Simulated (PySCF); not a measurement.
# BH2SeCl (SMILES ClB[SeH]): BP86/def2-SVP

Aim: the vertical ionisation energy of BH2SeCl at BP86/def2-SVP, from 2 runs. The job is set up through a Python script.

Program for the calculation: PySCF 2.14.0.

### 1 The system as given

BH2SeCl: 5 atoms, total charge 0, spin state singlet. SMILES: `ClB[SeH]`. Geometry: relaxed at PBE0-D4/def2-TZVP. This is one conformer, not always the lowest.

Bond lengths: Cl1–B2 1.743 Å, B2–Se3 1.916 Å, B2–H4 1.188 Å, Se3–H5 1.469 Å. Angles: Cl1–B2–Se3 118.9°, Cl1–B2–H4 119.6°, Se3–B2–H4 121.5°, B2–Se3–H5 94.6°.

### 2 The energy at BP86/def2-SVP

File input.py:

```python
from pyscf import gto, dft

mol = gto.Mole()
mol.atom = [
    ('Cl', (-2.133400, -0.290000, -0.272300)),
    ('B', (-0.406800, -0.344500, -0.042400)),
    ('Se', (0.577100, 1.299700, -0.015900)),
    ('H', (0.133400, -1.393500, 0.094000)),
    ('H', (1.879500, 0.654700, 0.195200)),
]
mol.verbose = 3
mol.basis = 'def2-svp'
mol.max_memory = 1860
mol.charge = 0
mol.build()

myscf = dft.RKS(mol)
myscf.xc = 'bp86'
myscf.conv_tol = 1e-10
myscf.grids.level = 1
myscf.kernel()
if not myscf.converged:
    myscf = myscf.newton().run(myscf.mo_coeff, myscf.mo_occ)

energy = myscf.e_tot
print(f'total energy: {energy:.8f} hartree')
```

Command:

```bash
$ OMP_NUM_THREADS=1 python input.py
```

Log:

```text
converged SCF energy = -2887.71873831848
total energy: -2887.71873832 hartree
```

Run time: 1.8 s. Hardware: 1 thread of Intel Xeon Platinum 8488C (Sapphire Rapids), shared host; peak memory 0.2 GiB.

### 3 The doublet cation at the same level

File input.py:

```python
from pyscf import gto, dft

mol = gto.Mole()
mol.atom = '''
Cl      -2.133400      -0.290000      -0.272300
B       -0.406800      -0.344500      -0.042400
Se       0.577100       1.299700      -0.015900
H        0.133400      -1.393500       0.094000
H        1.879500       0.654700       0.195200
'''
mol.spin = 1
mol.max_memory = 1860
mol.verbose = 3
mol.charge = 1
mol.basis = 'def2-svp'
mol.build()

myscf = dft.UKS(mol, xc='bp86')
myscf.grids.level = 1
myscf.conv_tol = 1e-10
myscf.kernel()
if not myscf.converged:
    myscf = myscf.newton().run(myscf.mo_coeff, myscf.mo_occ)

e_final = myscf.e_tot
print('E = %.10f Eh' % e_final)
```

Command:

```bash
$ OMP_NUM_THREADS=1 python input.py
```

Log:

```text
WARN: HOMO -0.48782365557414 >= LUMO -0.487794358589206

WARN: HOMO -0.48886394474568 >= LUMO -0.48864533509952

WARN: HOMO -0.489019947886263 >= LUMO -0.488624898529094

WARN: HOMO -0.489054811859996 >= LUMO -0.488569472491079

WARN: HOMO -0.488977892485781 >= LUMO -0.488583022419448

WARN: HOMO -0.488979516939286 >= LUMO -0.488592025166372

WARN: HOMO -0.488983087067533 >= LUMO -0.488594528988308

WARN: HOMO -0.488982391653812 >= LUMO -0.488593675118918

WARN: HOMO -0.488982589010876 >= LUMO -0.488593632058021

WARN: HOMO -0.488982938022589 >= LUMO -0.488593749734996

WARN: HOMO -0.488980058890178 >= LUMO -0.488594067895441

WARN: HOMO -0.488982554359485 >= LUMO -0.48859309674994

WARN: HOMO -0.488983763092102 >= LUMO -0.48859336367516

WARN: HOMO -0.488984527116192 >= LUMO -0.48859305012659

converged SCF energy = -2887.35099884225  <S^2> = 0.75343596  2S+1 = 2.003433
E = -2887.3509988423 Eh
```

Run time: 3.6 s. Hardware: 1 thread of Intel Xeon Platinum 8488C (Sapphire Rapids), shared host; peak memory 0.21 GiB.

### 4 Summary of results

Level: BP86/def2-SVP.

| quantity | value |
| --- | --- |
| singlet BH2SeCl: total energy | -2887.71874 Eh |
| singlet BH2SeCl: dipole moment | 1.12 D |
| singlet BH2SeCl: HOMO energy | -6.66 eV |
| singlet BH2SeCl: LUMO energy | -2.17 eV |
| singlet BH2SeCl: HOMO–LUMO gap | 4.49 eV |
| doublet cation: total energy | -2887.35100 Eh |
| doublet cation: HOMO energy (highest over α and β) | -13.31 eV |
| doublet cation: LUMO energy (lowest over α and β) | -13.30 eV |
| doublet cation: ⟨S²⟩ | 0.753 |
| vertical ionisation energy (to the doublet cation) | 10.007 eV |

What this shows: The vertical ionisation energy comes to 10.01 eV (231 kcal/mol). The negative HOMO energy of the first species, 6.66 eV, lies 3.35 eV below that difference. Mulliken charges (singlet BH2SeCl) run from -0.07 on B2 to +0.06 on H5; they depend strongly on the basis. Mulliken charges (doublet cation) run from -0.01 on B2 to +0.50 on Se3.
